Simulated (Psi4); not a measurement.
# triplet GaH3: levels of theory compared

Wanted: a comparison of 3 runs (UHF/STO-3G, U-wB97X-V/def2-TZVPPD, UDSD-PBEP86/def2-TZVPPD) of triplet GaH3. 

The results are computed with Psi4 1.11.

## 1. The molecule

GaH3 has 4 atoms, charge 0, and is taken as a triplet. As SMILES of the parent species, `[GaH3]`. Geometry: relaxed at PBE0-D4/def2-TZVP. That shape belongs to the parent species and isn't relaxed for this state.

Bond lengths: Ga1–H2 1.568 Å, Ga1–H3 1.568 Å, Ga1–H4 1.568 Å. Angles: H2–Ga1–H3 120.0°, H2–Ga1–H4 120.0°, H3–Ga1–H4 120.0°.

## 2. Energy and gradient at UHF/STO-3G (run 1)

File gah3.py:

```python
import psi4

psi4.set_memory(2200000000)
psi4.set_num_threads(1)
psi4.core.set_output_file('gah3.out', False)

molecule = psi4.geometry("""
0 3
Ga
H 1 1.568434
H 1 1.568404 2 119.9994
H 1 1.568358 3 120.00294 2 179.88964
symmetry c1
no_reorient
no_com
""")

options = {'basis': 'STO-3G', 'reference': 'uhf', 'puream': True, 'e_convergence': 1e-09, 'd_convergence': 1e-08, 'scf_type': 'pk', 'maxiter': 100}
psi4.set_options(options)

result = psi4.gradient('scf')
print('gradient / Eh bohr^-1')
print(result.np.round(6))
for k, v in sorted(psi4.core.scalar_variables().items()):
    print(f'{k:45s} {v:18.10f}')
```

Started as:

```console
python gah3.py
```

gah3.out:

```text
[...]
  Running in c1 symmetry.
[...]
  Nuclear repulsion =   31.962563877615406
[...]
  Multiplicity = 3
[...]
  Nalpha       = 18
  Nbeta        = 16
[...]
    Number of basis functions: 21
[...]
   @UHF iter   1: -1902.02740365440559   -2.73386e+00   2.68405e-02 ADIIS/DIIS
[...]
   @UHF iter 100: -1902.69494657568248   -2.04636e-12   5.30431e-09 DIIS
[...]
   @S^2 Observed:                2.024113333E+00
[...]
    Orbital Energies [Eh]
    ---------------------
    Alpha Occupied:
       1A   -375.494655     2A    -47.568119     3A    -42.810114
       4A    -42.807679     5A    -42.750533     6A     -6.403995
       7A     -4.589425     8A     -4.584963     9A     -4.466828
      10A     -1.067305    11A     -0.993364    12A     -0.938067
      13A     -0.937278    14A     -0.918408    15A     -0.654970
      16A     -0.443484    17A     -0.435561    18A     -0.253111
    Alpha Virtual:
      19A      0.351470    20A      0.485714    21A      0.493517
    Beta Occupied:
[...]
  @UHF Final Energy: -1902.69494657568248
   => Energetics <=
    Nuclear Repulsion Energy =             31.9625638776154055
    One-Electron Energy =               -2715.4888600473959741
    Two-Electron Energy =                 780.8313495940979010
    Total Energy =                      -1902.6949465756824793
  UHF NO Occupations:
  HONO-2 :   16  A 1.9930513
  HONO-1 :   17  A 1.0000000
[...]
 Multipole Moments:
 ------------------------------------------------------------------------------------
     Multipole            Electronic (a.u.)      Nuclear  (a.u.)        Total (a.u.)
 ------------------------------------------------------------------------------------
 L = 1.  Multiply by 2.5417464519 to convert [e a0] to [Debye]
 Dipole X            :          0.0022388           -0.0025892           -0.0003505
 Dipole Y            :         -0.0002270            0.0000171           -0.0002099
 Dipole Z            :         -0.0113094            0.0001236           -0.0111858
 Magnitude           :                                                    0.0111933
[...]
  -Total Gradient:
     Atom            X                  Y                   Z
    ------   -----------------  -----------------  -----------------
       1       -0.000040653147    -0.000052712432    -0.002165489760
       2        0.000026801561     0.000000105872     0.026038831148
       3        0.000026856430     0.020743526513    -0.011952233888
       4       -0.000013004844    -0.020690919953    -0.011921107500
[...]
```

On the terminal:

```text
gradient / Eh bohr^-1
[[-4.1000e-05 -5.3000e-05 -2.1650e-03]
 [ 2.7000e-05  0.0000e+00  2.6039e-02]
 [ 2.7000e-05  2.0744e-02 -1.1952e-02]
 [-1.3000e-05 -2.0691e-02 -1.1921e-02]]
CURRENT ENERGY                                  -1902.6949465757
CURRENT REFERENCE ENERGY                        -1902.6949465757
DD SOLVATION ENERGY                                 0.0000000000
HF KINETIC ENERGY                                1890.3139335077
HF POTENTIAL ENERGY                             -3793.0088800833
HF TOTAL ENERGY                                 -1902.6949465757
HF VIRIAL RATIO                                     2.0065497126
NUCLEAR REPULSION ENERGY                           31.9625638776
ONE-ELECTRON ENERGY                             -2715.4888600474
PCM POLARIZATION ENERGY                             0.0000000000
PE ENERGY                                           0.0000000000
SCF ITERATION ENERGY                            -1902.6949465757
SCF ITERATIONS                                    100.0000000000
SCF TOTAL ENERGY                                -1902.6949465757
TWO-ELECTRON ENERGY                               780.8313495941
```

Wall time 1.9 s (1 thread of Intel Xeon Platinum 8488C (Sapphire Rapids), shared host); peak memory 0.19 GiB.

## 3. The energy at U-wB97X-V/def2-TZVPPD (run 2)

File calc.py:

```python
import psi4

psi4.set_memory(2200000000)
psi4.set_num_threads(1)
psi4.core.set_output_file('psi4.out', False)

molecule = psi4.geometry("""
0 3
Ga     0.02532233    -0.02815692    -0.00869274
H      2.36669300     0.64968784     1.67750988
H     -1.04331779    -2.79263727    -0.01833034
H     -1.24419568     2.05734483    -1.68884824
units bohr
symmetry c1
no_reorient
no_com
""")

psi4.set_options({
    'basis': 'def2-TZVPPD',
    'reference': 'uks',
    'puream': True,
    'e_convergence': 1e-09,
    'd_convergence': 1e-08,
    'scf_type': 'pk',
    'dft_radial_points': 99,
    'dft_spherical_points': 590,
    'maxiter': 100,
})

energy_value, wavefunction = psi4.energy('WB97X-V', return_wfn=True)
print(f'WB97X-V energy: {energy_value:.10f} Eh')
```

Started as:

```console
python calc.py
```

psi4.out:

```text
[...]
  Running in c1 symmetry.
[...]
  Nuclear repulsion =   31.962558418829840
[...]
  Multiplicity = 3
[...]
  Nalpha       = 18
  Nbeta        = 16
[...]
    Number of basis functions: 105
[...]
   @UKS iter   1: -1924.15718636919496   -1.34259e+00   3.17768e-02 DIIS/ADIIS
[...]
   @UKS iter  24: -1926.25126939748588   -9.32232e-12   7.77699e-09 DIIS
[...]
   @S^2 Observed:                2.006403235E+00
[...]
    Orbital Energies [Eh]
    ---------------------
    Alpha Occupied:
       1A   -372.408307     2A    -45.972940     3A    -40.717164
       4A    -40.716169     5A    -40.714274     6A     -5.616565
       7A     -3.905102     8A     -3.898978     9A     -3.895665
      10A     -0.966712    11A     -0.959740    12A     -0.957691
      13A     -0.953180    14A     -0.949800    15A     -0.643370
      16A     -0.496957    17A     -0.431900    18A     -0.220641
    Alpha Virtual:
      19A      0.048947    20A      0.066023    21A      0.087629
      22A      0.096631    23A      0.110037    24A      0.116171
      25A      0.131599    26A      0.149968    27A      0.163635
[...]
  @UKS Final Energy: -1926.25126939748588
   => Energetics <=
    Nuclear Repulsion Energy =             31.9625584188298397
    One-Electron Energy =               -2748.3685174174779604
    Two-Electron Energy =                 849.0106113092392661
    DFT Exchange-Correlation Energy =     -58.9984165973961510
    Empirical Dispersion Energy =           0.0000000000000000
    VV10 Nonlocal Energy =                  0.1424948893190355
    Total Energy =                      -1926.2512693974858848
[...]
 Multipole Moments:
 ------------------------------------------------------------------------------------
     Multipole            Electronic (a.u.)      Nuclear  (a.u.)        Total (a.u.)
 ------------------------------------------------------------------------------------
 L = 1.  Multiply by 2.5417464519 to convert [e a0] to [Debye]
 Dipole X            :         -0.4451968            0.8641718            0.4189749
 Dipole Y            :          1.0790408           -0.9584691            0.1205717
 Dipole Z            :          0.5990090           -0.2991436            0.2998653
 Magnitude           :                                                    0.5291472
[...]
```

The script printed:

```text
WB97X-V energy: -1926.2512693975 Eh
```

Run time: 78 s. Hardware: 1 thread of Intel Xeon Platinum 8488C (Sapphire Rapids), shared host; peak memory 1.2 GiB.

## 4. A single-point energy at UDSD-PBEP86/def2-TZVPPD (density fitting for correlation) (run 3)

File gah3.dat:

```
memory 2200 mb

molecule molecule1 {
  0 3
  Ga
  H 1 1.568434
  H 1 1.568404 2 119.9994
  H 1 1.568358 3 120.00294 2 179.88964
  units angstrom
  symmetry c1
}

set basis def2-TZVPPD
set reference uks
set puream true
set e_convergence 1e-09
set d_convergence 1e-08
set scf_type pk
set dft_radial_points 99
set dft_spherical_points 590
set num_frozen_docc 9
set maxiter 100

energy("dsd-pbep86")
```

Started as:

```console
psi4 -n 1 gah3.dat gah3.out
```

gah3.out:

```text
[...]
  Running in c1 symmetry.
[...]
  Nuclear repulsion =   31.962563877615406
[...]
  Multiplicity = 3
[...]
  Nalpha       = 18
  Nbeta        = 16
[...]
    Number of basis functions: 105
[...]
   @UKS iter   1: -1923.60791689399457   -1.88199e+00   3.00629e-02 ADIIS/DIIS
[...]
   @UKS iter  24: -1925.49434734798342   -4.77485e-12   5.84840e-09 DIIS
[...]
   @S^2 Observed:                2.007832012E+00
[...]
    Orbital Energies [Eh]
    ---------------------
    Alpha Occupied:
       1A   -376.641564     2A    -47.396789     3A    -41.866189
       4A    -41.866163     5A    -41.863137     6A     -6.100739
       7A     -4.262527     8A     -4.257492     9A     -4.252458
      10A     -1.095415    11A     -1.086377    12A     -1.086122
      13A     -1.079718    14A     -1.077932    15A     -0.664443
      16A     -0.495976    17A     -0.411781    18A     -0.200335
    Alpha Virtual:
      19A      0.033055    20A      0.046109    21A      0.067940
      22A      0.082024    23A      0.090125    24A      0.097755
      25A      0.110978    26A      0.134260    27A      0.151110
[...]
  @UKS Final Energy: -1925.49434734798342
   => Energetics <=
    Nuclear Repulsion Energy =             31.9625638776154055
    One-Electron Energy =               -2749.2953930901544481
    Two-Electron Energy =                 813.4063788920939260
    DFT Exchange-Correlation Energy =     -21.5678970275386028
    Empirical Dispersion Energy =           0.0000000000000000
    VV10 Nonlocal Energy =                  0.0000000000000000
    Total Energy =                      -1925.4943473479834211
[...]
 Multipole Moments:
 ------------------------------------------------------------------------------------
     Multipole            Electronic (a.u.)      Nuclear  (a.u.)        Total (a.u.)
 ------------------------------------------------------------------------------------
 L = 1.  Multiply by 2.5417464519 to convert [e a0] to [Debye]
 Dipole X            :          0.0007774           -0.0025892           -0.0018119
 Dipole Y            :         -0.0000609            0.0000171           -0.0000438
 Dipole Z            :          0.6834874            0.0001236            0.6836110
 Magnitude           :                                                    0.6836134
[...]
```

Run time: 24 s. Hardware: 1 thread of Intel Xeon Platinum 8488C (Sapphire Rapids), shared host; peak memory 1.1 GiB.

## 5. Overview of the runs

```csv
run,level,task,integration grid,energy (Eh),dipole moment (D),HOMO energy (eV),LUMO energy (eV),wall time
1,UHF/STO-3G,gradient,–,-1902.694947,0.03,-6.89,4.22,1.9 s
2,U-wB97X-V/def2-TZVPPD,energy,99 radial × 590 angular,-1926.251269,1.34,-6.00,-5.15,78 s
3,UDSD-PBEP86/def2-TZVPPD (density fitting for correlation),energy,99 radial × 590 angular,-1925.622410,–,-5.45,-4.79,24 s
```

## 6. Results

| quantity | value |
| --- | --- |
| run 3: total energy | -1925.62241 Eh |
| run 3: HOMO energy (SCF part's orbitals) (highest over α and β) | -5.45 eV |
| run 3: LUMO energy (SCF part's orbitals) (lowest over α and β) | -4.79 eV |
| run 3: ⟨S²⟩ | 2.008 |

Totals of different functionals can't be ranked against each other. In run 1 the basis is minimal, so the values are rough. All runs together took 1.7 min, the longest 78 s.
